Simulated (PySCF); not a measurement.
# CH6O3Si: NMR shifts at several levels of theory

How much do the NMR shifts of CH6O3Si (`CO[SiH](O)O`) depend on the level of theory, and what does each level cost?

Computed with PySCF 2.14.0, with density-fitted response routines of our own, on a single molecule in the gas phase. Atoms are numbered from 0 throughout.

## 1. The molecule as given

11 atoms, charge 0, multiplicity 1; geometry from: GFN2-xTB. The atoms were then displaced at random by about 0.01 Å, so the start is not that level's minimum.

Bonds of the start (Å): C0–O1 1.43, O1–Si2 1.63, Si2–O3 1.62, Si2–O4 1.61, C0–H5 1.06, C0–H6 1.10, C0–H7 1.10, Si2–H8 1.43, O3–H9 0.99, O4–H10 0.96.

## 2. Optimising the geometry at PBE0-D3(BJ)/def2-SVP

Job settings and geometry (Å):

```
{"job": {"xc": "PBE0", "basis": "def2-SVP", "d3": "d3bj", "grid": 1, "shake": 0.01, "kind": "geom"}, "charge": 0, "multiplicity": 1}
C      1.791670     0.225470     0.167540
O      0.433360     0.653960     0.252640
Si    -0.869440    -0.047200    -0.436590
O     -0.856000    -1.619960    -0.052400
O     -2.161730     0.669030     0.191090
H      1.868540    -0.798940     0.421590
H      2.364650     0.854040     0.858480
H      2.164130     0.405550    -0.856260
H     -0.827450     0.108100    -1.860610
H     -1.725190    -2.085210    -0.040410
H     -2.144430     1.609340     0.379190
```

The run is started by

```sh
$ OMP_NUM_THREADS=1 python probes_run.py task.json out
```

One launch serves the whole session: the jobs run in the order shown.

What it wrote:

```text
step   0  E = -556.29189452  max force = 0.039185
step   1  E = -556.29780226  max force = 0.007969
step   2  E = -556.29805103  max force = 0.001259
step   3  E = -556.29809300  max force = 0.001277
step   4  E = -556.29811767  max force = 0.001258
step   5  E = -556.29813592  max force = 0.000650
step   6  E = -556.29816588  max force = 0.001585
step   7  E = -556.29824992  max force = 0.004272
step   8  E = -556.29840095  max force = 0.005580
step   9  E = -556.29324063  max force = 0.015071
step  10  E = -556.29827204  max force = 0.010064
step  11  E = -556.29904020  max force = 0.006546
step  12  E = -556.29929733  max force = 0.004579
step  13  E = -556.29970289  max force = 0.003063
step  14  E = -556.29982733  max force = 0.003043
step  15  E = -556.30001487  max force = 0.002063
step  16  E = -556.30009491  max force = 0.000975
step  17  E = -556.30012037  max force = 0.000962
step  18  E = -556.30014485  max force = 0.001061
step  19  E = -556.30017508  max force = 0.000877
step  20  E = -556.30020229  max force = 0.001043
step  21  E = -556.30023639  max force = 0.001266
step  22  E = -556.30027141  max force = 0.001055
step  23  E = -556.30029853  max force = 0.001053
step  24  E = -556.30031317  max force = 0.000557
step  25  E = -556.30032216  max force = 0.000448
optimisation converged
```

It took 70 s on 1 thread of Intel Xeon 6975P-C, shared host; peak memory 0.44 GiB.

The steps of the relaxation: (the energy doesn't fall at every step)

```csv
step,energy from step 0 (eV),largest force component (eV/Å)
0,0.0000,2.0150
1,-0.1608,0.4098
2,-0.1675,0.0647
3,-0.1687,0.0657
4,-0.1693,0.0647
5,-0.1698,0.0334
6,-0.1707,0.0815
7,-0.1729,0.2197
8,-0.1770,0.2869
9,-0.0366,0.7750
10,-0.1735,0.5175
11,-0.1944,0.3366
12,-0.2014,0.2355
13,-0.2125,0.1575
14,-0.2159,0.1565
15,-0.2210,0.1061
16,-0.2231,0.0501
17,-0.2238,0.0495
18,-0.2245,0.0546
19,-0.2253,0.0451
20,-0.2261,0.0536
21,-0.2270,0.0651
22,-0.2279,0.0543
23,-0.2287,0.0541
24,-0.2291,0.0286
25,-0.2293,0.0230
```

Close pairs (by a distance rule), those that changed most:

```csv
bond,before (Å),after (Å),change (Å)
Si2–H8,1.433,1.482,+0.049
C0–H5,1.058,1.103,+0.045
Si2–O4,1.605,1.647,+0.042
Si2–O3,1.619,1.659,+0.040
O3–H9,0.986,0.961,-0.025
C0–O1,1.427,1.402,-0.025
O1–Si2,1.632,1.646,+0.014
C0–H6,1.096,1.101,+0.005
```

The next job starts from the end point, and lists it.

| at the end point | value |
| --- | --- |
| point group (found at 0.08 Å tolerance) | C1 |
| rotational constants (GHz, main isotopes) | 6.432, 3.059, 2.304 |
| dipole moment (D) | 1.38 |

## 3. Nuclear shieldings: PBE0/pcSseg-2

Job settings and geometry (Å):

```
{"job": {"kind": "nmr", "xc": "PBE0", "basis": "pcSseg-2", "pop": false}, "charge": 0, "multiplicity": 1}
C      1.772227    -0.007076     0.126481
O      0.596812     0.733618    -0.061220
Si    -0.866545     0.142960    -0.529322
O     -1.028259    -1.292000     0.287251
O     -2.015190     1.260192    -0.149328
H      1.565347    -1.016140     0.521346
H      2.415991     0.521539     0.846552
H      2.334774    -0.109688    -0.818454
H     -0.999036    -0.064990    -1.991036
H     -1.784106    -1.840355     0.060346
H     -1.953702     1.646353     0.730027
```

With the program's defaults for keys left out, this is: GIAO PBE0/pcSseg-2 NMR shielding, non-relativistic, gas phase.

What it wrote:

```text
coarse grid: 9688 points
cycle   1  E = -556.5342552419  dE =  5.682e-01  |g| = 1.120e+00  |ddm| = 2.296e+00
cycle   2  E = -556.2397835040  dE =  2.945e-01  |g| = 1.690e+00  |ddm| = 1.457e+00
cycle   3  E = -556.7485895069  dE = -5.088e-01  |g| = 7.434e-02  |ddm| = 9.808e-01
cycle   4  E = -556.7493973319  dE = -8.078e-04  |g| = 3.586e-02  |ddm| = 5.399e-02
cycle   5  E = -556.7495841974  dE = -1.869e-04  |g| = 1.507e-02  |ddm| = 2.199e-02
cycle   6  E = -556.7496213603  dE = -3.716e-05  |g| = 1.798e-03  |ddm| = 7.187e-03
cycle   7  E = -556.7496219957  dE = -6.353e-07  |g| = 6.543e-04  |ddm| = 1.469e-03
final grid: 88992 points
cycle   8  E = -556.7433485827  dE = -7.139e-05  |g| = 8.498e-03  |ddm| = 2.116e-02
cycle   9  E = -556.7433384527  dE =  1.013e-05  |g| = 1.141e-02  |ddm| = 8.361e-03
cycle  10  E = -556.7433612769  dE = -2.282e-05  |g| = 9.431e-04  |ddm| = 5.062e-03
cycle  11  E = -556.7433614362  dE = -1.592e-07  |g| = 3.081e-04  |ddm| = 7.094e-04
cycle  12  E = -556.7433614553  dE = -1.914e-08  |g| = 8.733e-05  |ddm| = 1.981e-04
cycle  13  E = -556.7433614565  dE = -1.149e-09  |g| = 2.779e-05  |ddm| = 4.969e-05
cycle  14  E = -556.7433614566  dE = -1.261e-10  |g| = 4.024e-06  |ddm| = 1.507e-05
converged SCF energy = -556.7433614566

GIAO shielding tensors (ppm)
atom      isotropic    diamagn.    paramagn.     s11        s22        s33       span
  0 C      131.089     238.325    -107.236    102.960    105.979    184.329     81.369
  1 O      297.228     393.096     -95.867    244.248    302.767    344.670    100.423
  2 Si     393.832     875.963    -482.130    375.882    389.797    415.819     39.937
  3 O      259.733     388.529    -128.796    221.459    251.444    306.296     84.837
  4 O      265.101     385.339    -120.238    223.167    252.775    319.361     96.193
  5 H       27.319      29.538      -2.219     22.714     26.543     32.701      9.986
  6 H       27.706      28.294      -0.588     23.708     25.476     33.934     10.226
  7 H       27.706      28.346      -0.640     23.697     25.277     34.144     10.447
  8 H       26.520      28.964      -2.444     23.461     23.853     32.244      8.783
  9 H       29.484      31.217      -1.733     22.715     23.684     42.052     19.337
 10 H       29.509      31.884      -2.375     22.341     24.491     41.695     19.354
```

Wall time 23 s (1 thread of Intel Xeon 6975P-C, shared host); peak memory 1 GiB.

The references, computed at this level on geometries of the same kind, shield at (ppm): 1H TMS 31.25, 13C TMS 184.1, 29Si TMS 341.3, 17O H2O 328.2. Their shielding less the atom's gives the shift. The references are single molecules in the gas phase, so shifts against H2O, NH3, PH3, H3PO4 or CFCl3 are not on the usual liquid scales and can be off by tens of ppm. Atoms listed in one row are averaged.

```csv
atoms,environment,σ (ppm),δ (ppm)
C0,methyl carbon bonded to O,131.1,53.0
H8,hydrogen on a silicon bonded to 3 O,26.52,4.73
"H5, H6, H7",hydrogen on a methyl carbon bonded to O,27.58,3.67
"H9, H10",hydrogen on an oxygen bonded to Si,29.50,1.75
"O3, O4","oxygen bonded to Si, H",262.4,65.7
O1,"oxygen bonded to C, Si",297.2,30.9
Si2,"silicon bonded to 3 O, H",393.8,-52.5
```

## 4. NMR shieldings: mPW1PW91/pcSseg-2

Settings changed since step 3:

```diff
@@ -1,2 +1,2 @@
-{"job": {"kind": "nmr", "xc": "PBE0", "basis": "pcSseg-2", "pop": false}, "charge": 0, "multiplicity": 1}
+{"job": {"kind": "nmr", "xc": "mPW1PW91", "basis": "pcSseg-2", "pop": false}, "charge": 0, "multiplicity": 1}
 C      1.772227    -0.007076     0.126481
```

Method: GIAO mPW1PW91/pcSseg-2 NMR shielding, non-relativistic, gas phase.

What it wrote:

```text
coarse grid: 9688 points
cycle   1  E = -556.8780204184  dE =  5.731e-01  |g| = 1.147e+00  |ddm| = 2.294e+00
cycle   2  E = -556.5717072577  dE =  3.063e-01  |g| = 1.726e+00  |ddm| = 1.490e+00
cycle   3  E = -557.1016132010  dE = -5.299e-01  |g| = 7.603e-02  |ddm| = 1.010e+00
cycle   4  E = -557.1024544526  dE = -8.413e-04  |g| = 3.784e-02  |ddm| = 5.604e-02
cycle   5  E = -557.1026657133  dE = -2.113e-04  |g| = 1.511e-02  |ddm| = 2.290e-02
cycle   6  E = -557.1027030272  dE = -3.731e-05  |g| = 1.820e-03  |ddm| = 7.316e-03
cycle   7  E = -557.1027036751  dE = -6.478e-07  |g| = 6.831e-04  |ddm| = 1.513e-03
final grid: 88992 points
cycle   8  E = -557.0965426344  dE = -6.801e-05  |g| = 5.607e-03  |ddm| = 2.059e-02
cycle   9  E = -557.0965395513  dE =  3.083e-06  |g| = 6.950e-03  |ddm| = 5.443e-03
cycle  10  E = -557.0965485725  dE = -9.021e-06  |g| = 7.408e-04  |ddm| = 3.162e-03
cycle  11  E = -557.0965486533  dE = -8.073e-08  |g| = 3.272e-04  |ddm| = 5.765e-04
cycle  12  E = -557.0965486747  dE = -2.142e-08  |g| = 5.929e-05  |ddm| = 1.987e-04
cycle  13  E = -557.0965486752  dE = -5.028e-10  |g| = 2.429e-05  |ddm| = 3.834e-05
converged SCF energy = -557.0965486752

GIAO shielding tensors (ppm)
atom      isotropic    diamagn.    paramagn.     s11        s22        s33       span
  0 C      130.367     238.609    -108.243    102.369    105.397    183.334     80.965
  1 O      297.170     393.146     -95.976    244.783    302.434    344.292     99.509
  2 Si     393.657     876.056    -482.399    375.909    389.644    415.418     39.508
  3 O      260.017     388.534    -128.517    222.735    251.396    305.922     83.187
  4 O      265.239     385.246    -120.007    223.614    252.910    319.194     95.580
  5 H       27.379      29.549      -2.170     22.781     26.610     32.747      9.966
  6 H       27.769      28.281      -0.512     23.786     25.543     33.979     10.193
  7 H       27.768      28.329      -0.561     23.782     25.344     34.178     10.396
  8 H       26.607      29.024      -2.417     23.554     23.949     32.317      8.763
  9 H       29.545      31.241      -1.696     22.765     23.762     42.109     19.344
 10 H       29.560      31.885      -2.325     22.389     24.568     41.723     19.335
```

Run time: 25 s. Hardware: 1 thread of Intel Xeon 6975P-C, shared host; peak memory 1 GiB.

This run: δ C0 53.2, O3 64.5, O1 29.9, Si2 -53.6, H8 4.69, H5 3.65 ppm (means over like atoms).

## 5. NMR shieldings: WP04/pcSseg-2

Settings changed since step 4:

```diff
@@ -1,2 +1,2 @@
-{"job": {"kind": "nmr", "xc": "mPW1PW91", "basis": "pcSseg-2", "pop": false}, "charge": 0, "multiplicity": 1}
+{"job": {"kind": "nmr", "xc": "WP04", "basis": "pcSseg-2", "pop": false}, "charge": 0, "multiplicity": 1}
 C      1.772227    -0.007076     0.126481
```

Level: GIAO WP04/pcSseg-2 NMR shielding, non-relativistic, gas phase.

What it wrote:

```text
coarse grid: 9688 points
cycle   1  E = -565.3606472873  dE =  6.952e-01  |g| = 1.687e+00  |ddm| = 2.283e+00
cycle   2  E = -564.3048094422  dE =  1.056e+00  |g| = 2.839e+00  |ddm| = 2.442e+00
cycle   3  E = -565.8224185813  dE = -1.518e+00  |g| = 1.877e-01  |ddm| = 1.925e+00
cycle   4  E = -565.8270006606  dE = -4.582e-03  |g| = 1.173e-01  |ddm| = 1.507e-01
cycle   5  E = -565.8292608247  dE = -2.260e-03  |g| = 3.199e-02  |ddm| = 6.116e-02
cycle   6  E = -565.8294239164  dE = -1.631e-04  |g| = 6.699e-03  |ddm| = 1.791e-02
cycle   7  E = -565.8294336288  dE = -9.712e-06  |g| = 1.892e-03  |ddm| = 4.925e-03
final grid: 88992 points
cycle   8  E = -565.8217932211  dE = -1.214e-04  |g| = 7.859e-03  |ddm| = 3.117e-02
cycle   9  E = -565.8217859490  dE =  7.272e-06  |g| = 9.692e-03  |ddm| = 9.025e-03
cycle  10  E = -565.8218060158  dE = -2.007e-05  |g| = 1.029e-03  |ddm| = 5.083e-03
cycle  11  E = -565.8218061379  dE = -1.222e-07  |g| = 5.744e-04  |ddm| = 7.816e-04
cycle  12  E = -565.8218061961  dE = -5.811e-08  |g| = 1.127e-04  |ddm| = 3.265e-04
cycle  13  E = -565.8218061980  dE = -1.984e-09  |g| = 3.370e-05  |ddm| = 8.361e-05
cycle  14  E = -565.8218061982  dE = -1.605e-10  |g| = 1.416e-05  |ddm| = 2.014e-05
converged SCF energy = -565.8218061982

GIAO shielding tensors (ppm)
atom      isotropic    diamagn.    paramagn.     s11        s22        s33       span
  0 C      117.047     238.295    -121.248     89.340     92.225    169.575     80.235
  1 O      290.706     394.585    -103.879    248.745    288.687    334.687     85.942
  2 Si     399.712     877.756    -478.044    384.747    395.346    419.044     34.297
  3 O      262.417     390.596    -128.179    233.062    249.582    304.606     71.545
  4 O      266.750     386.690    -119.940    228.714    250.750    320.787     92.073
  5 H       27.819      30.036      -2.217     23.415     27.067     32.975      9.560
  6 H       28.227      28.627      -0.400     24.493     26.037     34.152      9.659
  7 H       28.211      28.750      -0.540     24.492     25.832     34.308      9.816
  8 H       27.491      29.737      -2.245     24.479     24.876     33.119      8.640
  9 H       29.919      31.302      -1.383     23.119     24.288     42.350     19.231
 10 H       29.867      31.957      -2.091     22.727     25.076     41.797     19.070
```

It took 24 s on 1 thread of Intel Xeon 6975P-C, shared host; peak memory 1 GiB.

In short: δ C0 55.1, O3 49.5, O1 23.3, Si2 -71.7, H8 4.12, H5 3.53 ppm (means over like atoms).

## 6. Shielding tensors: B97-2/pcSseg-2

Settings changed since step 5:

```diff
@@ -1,2 +1,2 @@
-{"job": {"kind": "nmr", "xc": "WP04", "basis": "pcSseg-2", "pop": false}, "charge": 0, "multiplicity": 1}
+{"job": {"kind": "nmr", "xc": "B97-2", "basis": "pcSseg-2", "pop": false}, "charge": 0, "multiplicity": 1}
 C      1.772227    -0.007076     0.126481
```

Level: GIAO B97-2/pcSseg-2 NMR shielding, non-relativistic, gas phase.

What it wrote:

```text
coarse grid: 9688 points
cycle   1  E = -556.8356372109  dE =  5.714e-01  |g| = 1.170e+00  |ddm| = 2.302e+00
cycle   2  E = -556.4791818185  dE =  3.565e-01  |g| = 1.804e+00  |ddm| = 1.581e+00
cycle   3  E = -557.0706633829  dE = -5.915e-01  |g| = 7.977e-02  |ddm| = 1.097e+00
cycle   4  E = -557.0715954684  dE = -9.321e-04  |g| = 4.302e-02  |ddm| = 6.410e-02
cycle   5  E = -557.0718808212  dE = -2.854e-04  |g| = 1.586e-02  |ddm| = 2.588e-02
cycle   6  E = -557.0719226513  dE = -4.183e-05  |g| = 2.110e-03  |ddm| = 8.007e-03
cycle   7  E = -557.0719234947  dE = -8.433e-07  |g| = 8.709e-04  |ddm| = 1.818e-03
final grid: 88992 points
cycle   8  E = -557.0709083891  dE = -9.210e-05  |g| = 5.010e-03  |ddm| = 2.395e-02
cycle   9  E = -557.0709068910  dE =  1.498e-06  |g| = 5.229e-03  |ddm| = 4.188e-03
cycle  10  E = -557.0709115373  dE = -4.646e-06  |g| = 1.088e-03  |ddm| = 2.609e-03
cycle  11  E = -557.0709117062  dE = -1.689e-07  |g| = 3.279e-04  |ddm| = 6.329e-04
cycle  12  E = -557.0709117272  dE = -2.102e-08  |g| = 7.682e-05  |ddm| = 2.236e-04
cycle  13  E = -557.0709117282  dE = -9.247e-10  |g| = 3.064e-05  |ddm| = 4.941e-05
converged SCF energy = -557.0709117282

GIAO shielding tensors (ppm)
atom      isotropic    diamagn.    paramagn.     s11        s22        s33       span
  0 C      130.373     238.869    -108.496    102.644    105.573    182.902     80.259
  1 O      297.594     393.621     -96.027    247.498    302.059    343.226     95.729
  2 Si     403.179     876.240    -473.062    385.722    399.306    424.508     38.786
  3 O      262.302     388.699    -126.397    226.614    253.417    306.875     80.261
  4 O      267.546     385.401    -117.855    227.413    254.671    320.554     93.141
  5 H       27.435      29.720      -2.284     22.857     26.643     32.806      9.950
  6 H       27.832      28.296      -0.465     23.874     25.601     34.019     10.144
  7 H       27.822      28.386      -0.564     23.857     25.391     34.220     10.363
  8 H       26.730      29.182      -2.452     23.683     24.072     32.435      8.752
  9 H       29.666      31.357      -1.691     22.895     23.891     42.213     19.318
 10 H       29.678      32.014      -2.336     22.510     24.696     41.828     19.318
```

It took 22 s on 1 thread of Intel Xeon 6975P-C, shared host; peak memory 1 GiB.

This run: δ C0 53.1, O3 61.3, O1 28.6, Si2 -55.6, H8 4.63, H5 3.66 ppm (means over like atoms).

## 7. Shielding tensors: BHandHLYP/pcSseg-2

Settings changed since step 6:

```diff
@@ -1,2 +1,2 @@
-{"job": {"kind": "nmr", "xc": "B97-2", "basis": "pcSseg-2", "pop": false}, "charge": 0, "multiplicity": 1}
+{"job": {"kind": "nmr", "xc": "BHandHLYP", "basis": "pcSseg-2", "pop": false}, "charge": 0, "multiplicity": 1}
 C      1.772227    -0.007076     0.126481
```

Method: GIAO BHandHLYP/pcSseg-2 NMR shielding, non-relativistic, gas phase.

What it wrote:

```text
coarse grid: 9688 points
cycle   1  E = -556.8445451843  dE =  5.406e-01  |g| = 1.031e+00  |ddm| = 2.264e+00
cycle   2  E = -556.7903747123  dE =  5.417e-02  |g| = 1.184e+00  |ddm| = 1.022e+00
cycle   3  E = -557.0276713230  dE = -2.373e-01  |g| = 4.995e-02  |ddm| = 5.777e-01
cycle   4  E = -557.0280971276  dE = -4.258e-04  |g| = 1.674e-02  |ddm| = 3.445e-02
cycle   5  E = -557.0281310011  dE = -3.387e-05  |g| = 9.600e-03  |ddm| = 1.239e-02
cycle   6  E = -557.0281463757  dE = -1.537e-05  |g| = 5.952e-04  |ddm| = 4.292e-03
cycle   7  E = -557.0281464721  dE = -9.641e-08  |g| = 1.490e-04  |ddm| = 7.696e-04
final grid: 88992 points
cycle   8  E = -557.0246645218  dE = -3.044e-05  |g| = 2.175e-03  |ddm| = 1.473e-02
cycle   9  E = -557.0246649462  dE = -4.244e-07  |g| = 1.530e-03  |ddm| = 1.890e-03
cycle  10  E = -557.0246653759  dE = -4.297e-07  |g| = 3.518e-04  |ddm| = 8.147e-04
cycle  11  E = -557.0246653946  dE = -1.864e-08  |g| = 1.523e-04  |ddm| = 2.215e-04
cycle  12  E = -557.0246653988  dE = -4.211e-09  |g| = 2.637e-05  |ddm| = 8.705e-05
cycle  13  E = -557.0246653989  dE = -1.451e-10  |g| = 7.702e-06  |ddm| = 1.949e-05
converged SCF energy = -557.0246653989

GIAO shielding tensors (ppm)
atom      isotropic    diamagn.    paramagn.     s11        s22        s33       span
  0 C      132.738     235.167    -102.429    105.989    108.632    183.593     77.604
  1 O      305.284     393.649     -88.365    254.523    309.910    351.419     96.896
  2 Si     405.735     874.296    -468.561    392.218    400.332    424.656     32.438
  3 O      266.458     388.957    -122.499    233.413    256.032    309.929     76.516
  4 O      271.104     385.549    -114.445    231.133    257.414    324.765     93.631
  5 H       27.602      29.404      -1.802     22.966     26.972     32.868      9.902
  6 H       27.929      28.427      -0.497     23.900     25.734     34.154     10.255
  7 H       27.981      28.460      -0.479     23.976     25.599     34.368     10.392
  8 H       27.025      29.004      -1.979     23.936     24.347     32.792      8.856
  9 H       29.576      31.261      -1.686     22.510     23.654     42.563     20.052
 10 H       29.566      31.854      -2.288     22.188     24.471     42.040     19.852
```

Wall time 23 s (1 thread of Intel Xeon 6975P-C, shared host); peak memory 1 GiB.

Key values: δ C0 51.5, O3 57.8, O1 21.3, Si2 -60.0, H8 4.42, H5 3.61 ppm (means over like atoms).

## 8. NMR shieldings: CAM-B3LYP/pcSseg-2

Settings changed since step 7:

```diff
@@ -1,2 +1,2 @@
-{"job": {"kind": "nmr", "xc": "BHandHLYP", "basis": "pcSseg-2", "pop": false}, "charge": 0, "multiplicity": 1}
+{"job": {"kind": "nmr", "xc": "CAM-B3LYP", "basis": "pcSseg-2", "pop": false}, "charge": 0, "multiplicity": 1}
 C      1.772227    -0.007076     0.126481
```

Method: GIAO CAM-B3LYP/pcSseg-2 NMR shielding, non-relativistic, gas phase.

What it wrote:

```text
coarse grid: 9688 points
cycle   1  E = -556.8633341979  dE =  5.723e-01  |g| = 1.146e+00  |ddm| = 2.263e+00
cycle   2  E = -556.7245159930  dE =  1.388e-01  |g| = 1.475e+00  |ddm| = 1.198e+00
cycle   3  E = -557.0860167479  dE = -3.615e-01  |g| = 5.345e-02  |ddm| = 7.034e-01
cycle   4  E = -557.0864651677  dE = -4.484e-04  |g| = 2.168e-02  |ddm| = 3.789e-02
cycle   5  E = -557.0865183355  dE = -5.317e-05  |g| = 1.307e-02  |ddm| = 1.535e-02
cycle   6  E = -557.0865459691  dE = -2.763e-05  |g| = 7.526e-04  |ddm| = 5.728e-03
cycle   7  E = -557.0865461293  dE = -1.602e-07  |g| = 2.194e-04  |ddm| = 1.211e-03
final grid: 88992 points
cycle   8  E = -557.0817932029  dE = -5.433e-05  |g| = 3.189e-03  |ddm| = 1.691e-02
cycle   9  E = -557.0817936431  dE = -4.402e-07  |g| = 2.748e-03  |ddm| = 2.756e-03
cycle  10  E = -557.0817949822  dE = -1.339e-06  |g| = 5.390e-04  |ddm| = 1.324e-03
cycle  11  E = -557.0817950195  dE = -3.732e-08  |g| = 2.457e-04  |ddm| = 3.410e-04
cycle  12  E = -557.0817950304  dE = -1.093e-08  |g| = 4.008e-05  |ddm| = 1.349e-04
cycle  13  E = -557.0817950307  dE = -2.771e-10  |g| = 1.156e-05  |ddm| = 2.793e-05
converged SCF energy = -557.0817950307

GIAO shielding tensors (ppm)
atom      isotropic    diamagn.    paramagn.     s11        s22        s33       span
  0 C      129.699     234.854    -105.155    101.483    104.210    183.405     81.922
  1 O      298.872     393.215     -94.342    246.230    303.875    346.512    100.282
  2 Si     385.935     875.096    -489.161    368.411    381.334    408.060     39.649
  3 O      260.626     388.136    -127.509    223.075    251.248    307.555     84.480
  4 O      265.598     385.140    -119.543    223.424    251.988    321.380     97.956
  5 H       27.364      29.240      -1.875     22.807     26.614     32.672      9.865
  6 H       27.718      28.527      -0.810     23.718     25.535     33.900     10.182
  7 H       27.747      28.488      -0.741     23.751     25.348     34.141     10.390
  8 H       26.694      28.890      -2.196     23.646     24.045     32.390      8.744
  9 H       29.482      31.285      -1.803     22.707     23.700     42.040     19.333
 10 H       29.497      31.986      -2.489     22.361     24.487     41.643     19.282
```

Wall time 35 s (1 thread of Intel Xeon 6975P-C, shared host); peak memory 1.2 GiB.

Key values: δ C0 52.9, O3 66.7, O1 30.9, Si2 -57.0, H8 4.64, H5 3.73 ppm (means over like atoms).

[end of part 1 of 2]
